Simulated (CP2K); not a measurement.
# GFN1-xTB run of C2H4FNSi (SMILES FC1=N[SiH2]C1)

What is the vertical electron affinity of C2H4FNSi at GFN1-xTB? 

Program for the calculation: CP2K 2026.2.

3 further runs of the same task are left out: 2 that didn't finish, 1 set aside as unsound or not needed.

## Step 1: The system as given

C2H4FNSi has 9 atoms, charge 0, and is taken as a singlet. SMILES: `FC1=N[SiH2]C1`. Geometry: relaxed at GFN2-xTB.

Bond lengths: F1–C2 1.326 Å, C2–N3 1.271 Å, N3–Si4 1.785 Å, C2–C5 1.482 Å, Si4–C5 1.938 Å, Si4–H6 1.451 Å, Si4–H7 1.451 Å, C5–H8 1.087 Å, C5–H9 1.087 Å. Some angles: F1–C2–N3 123.5°, F1–C2–C5 124.1°, N3–C2–C5 112.5°, C2–N3–Si4 91.8°, N3–Si4–C5 75.8°, C2–C5–Si4 79.9°, N3–Si4–H6 113.4°, N3–Si4–H7 113.3°, C5–Si4–H6 115.0°, C5–Si4–H7 115.0°.

## Step 2: The energy at GFN1-xTB

molecule.inp reads:

```
&GLOBAL
  PROJECT molecule
  RUN_TYPE ENERGY
  PRINT_LEVEL MEDIUM
&END

&FORCE_EVAL
  METHOD QUICKSTEP
  &DFT
    &QS
      METHOD XTB
      EPS_DEFAULT 1.0E-10
      &XTB
        GFN_TYPE 1
        CHECK_ATOMIC_CHARGES F
      &END
    &END
    # no periodic images
    &POISSON
      PERIODIC NONE
      POISSON_SOLVER ANALYTIC
    &END
    &SCF
      SCF_GUESS ATOMIC
      EPS_SCF 1.0E-06
      MAX_SCF 30
      &OT
        MINIMIZER CG
        PRECONDITIONER FULL_ALL
      &END
      &OUTER_SCF
        EPS_SCF 1.0E-06
        MAX_SCF 8
      &END
    &END
    &PRINT
      &MOMENTS
        PERIODIC F
        REFERENCE COM
        MAX_MOMENT 1
      &END
      &MO_CUBES
        NLUMO 1
        NHOMO -1
        WRITE_CUBE F
      &END
      &HIRSHFELD OFF
      &END
    &END
  &END
  &SUBSYS
    # vacuum box
    &CELL
      ABC 12.8 14 13.6
      PERIODIC NONE
    &END
    &COORD
      F      1.539420    -1.756750     0.687130
      C      0.824550    -0.771340     0.160890
      N      1.150090    -0.161580    -0.905250
      Si    -0.292200     0.885880    -0.813500
      C     -0.438770    -0.259510     0.742310
      H      0.020030     2.273830    -0.526930
      H     -1.261130     0.622650    -1.861340
      H     -1.229240    -1.004200     0.784120
      H     -0.312740     0.171020     1.732570
    &END
    &TOPOLOGY
      &CENTER_COORDINATES
      &END
    &END
  &END
&END
```

Command:

```sh
$ OMP_NUM_THREADS=1 cp2k.psmp -i molecule.inp -o molecule.out
```

The log of the run:

```text
CP2K| version string:                                       CP2K version 2026.2
[...]
 GLOBAL| Method name                                                        CP2K
[...]
 GLOBAL| Run type                                                         ENERGY
[...]
                             - Atoms:                                          9
[...]
                             - Spherical basis functions:                     33
[...]
 Number of electrons:                                                         28
[...]
     1 OT CG       0.15E+00    0.0     0.15936746       -16.3002360701 -1.63E+01
[...]
    18 OT CG       0.95E-01    0.0     0.00000092       -16.5454563806 -4.88E-11
  *** SCF run converged in    18 steps ***
[...]
 TB_DIPOLE| Moment [Debye]         -2.58658768       1.66782340       0.43205700
 TB_DIPOLE| Derivative [a.u.]       0.00000000       0.00000000       0.00000000
[...]
 ENERGY| Total FORCE_EVAL ( QS ) energy [hartree]            -16.545456380567973
[...]
```

Wall time 1.1 s (1 thread of Intel Xeon 6975P-C (Granite Rapids), shared host); peak memory 0.2 GiB.

## Step 3: The doublet anion at the same level

mol.inp reads:

```
&GLOBAL
  PROJECT_NAME mol
  RUN_TYPE ENERGY
  PRINT_LEVEL MEDIUM
&END GLOBAL
&FORCE_EVAL
  METHOD Quickstep
  &DFT
    CHARGE -1
    MULTIPLICITY 2
    LSD T
    ! Quickstep
    &QS
      METHOD XTB
      EPS_DEFAULT 1.0E-10
      &XTB
        GFN_TYPE 1
        CHECK_ATOMIC_CHARGES F
      &END XTB
    &END QS
    ! no periodic images
    &POISSON
      PERIODIC NONE
      POISSON_SOLVER ANALYTIC
    &END POISSON
    &SCF
      SCF_GUESS ATOMIC
      EPS_SCF 1.0E-06
      MAX_SCF 40
      &OT
        MINIMIZER CG
        PRECONDITIONER FULL_SINGLE_INVERSE
      &END OT
      &OUTER_SCF
        EPS_SCF 1.0E-06
        MAX_SCF 10
      &END OUTER_SCF
    &END SCF
    &PRINT
      &MOMENTS
        PERIODIC F
        REFERENCE COM
        MAX_MOMENT 1
      &END MOMENTS
      &MO_CUBES
        NLUMO 1
        NHOMO -1
        WRITE_CUBE F
      &END MO_CUBES
      &HIRSHFELD OFF
      &END HIRSHFELD
    &END PRINT
  &END DFT
  &SUBSYS
    ! vacuum box
    &CELL
      ABC 12.8 14 13.6
      PERIODIC NONE
    &END CELL
    &COORD
      F      1.539420    -1.756750     0.687130
      C      0.824550    -0.771340     0.160890
      N      1.150090    -0.161580    -0.905250
      Si    -0.292200     0.885880    -0.813500
      C     -0.438770    -0.259510     0.742310
      H      0.020030     2.273830    -0.526930
      H     -1.261130     0.622650    -1.861340
      H     -1.229240    -1.004200     0.784120
      H     -0.312740     0.171020     1.732570
    &END COORD
    &TOPOLOGY
      &CENTER_COORDINATES
      &END CENTER_COORDINATES
    &END TOPOLOGY
  &END SUBSYS
&END FORCE_EVAL
```

Command:

```sh
$ OMP_NUM_THREADS=1 cp2k.psmp -i mol.inp -o mol.out
```

The log of the run:

```text
CP2K| version string:                                       CP2K version 2026.2
[...]
 GLOBAL| Method name                                                        CP2K
[...]
 GLOBAL| Run type                                                         ENERGY
[...]
                             - Atoms:                                          9
[...]
                             - Spherical basis functions:                     33
[...]
 Number of electrons:                                                         15
[...]
     1 OT CG       0.80E-01    0.0     0.05343435       -16.4971058951 -1.65E+01
[...]
     6 OT CG       0.20E+00    0.0     0.00000073       -16.6802392098 -9.90E-11
  *** SCF run converged in     6 steps ***
[...]
 TB_DIPOLE| Moment [Debye]         -1.34138845       0.18216359       1.02886361
 TB_DIPOLE| Derivative [a.u.]       0.00000000       0.00000000       0.00000000
[...]
 ENERGY| Total FORCE_EVAL ( QS ) energy [hartree]            -16.680239209776555
[...]
```

It took 1.6 s on 1 thread of Intel Xeon 6975P-C (Granite Rapids), shared host; peak memory 0.2 GiB.

## Step 4: Results

At GFN1-xTB:

| quantity | value |
| --- | --- |
| singlet C2H4FNSi: total energy | -16.54546 Eh |
| singlet C2H4FNSi: dipole moment (from atomic charges alone) | 3.11 D |
| singlet C2H4FNSi: HOMO energy | -11.01 eV |
| singlet C2H4FNSi: dispersion energy | -7.21 kJ/mol |
| doublet anion: total energy | -16.68024 Eh |
| doublet anion: HOMO energy (highest over α and β) | -0.34 eV |
| doublet anion: dispersion energy | -7.21 kJ/mol |
| vertical electron affinity (to the doublet anion) | 3.668 eV |

**Reading.** At fixed nuclei the extra electron is bound by 3.67 eV (85 kcal/mol). A minimal valence basis can't be trusted even for the sign of an electron affinity. xTB total energies overstate such differences by several eV unless an empirical shift is taken off; none is applied here. The dipole (singlet C2H4FNSi) comes from point charges on the atoms alone, without atomic dipoles, so it is partial.
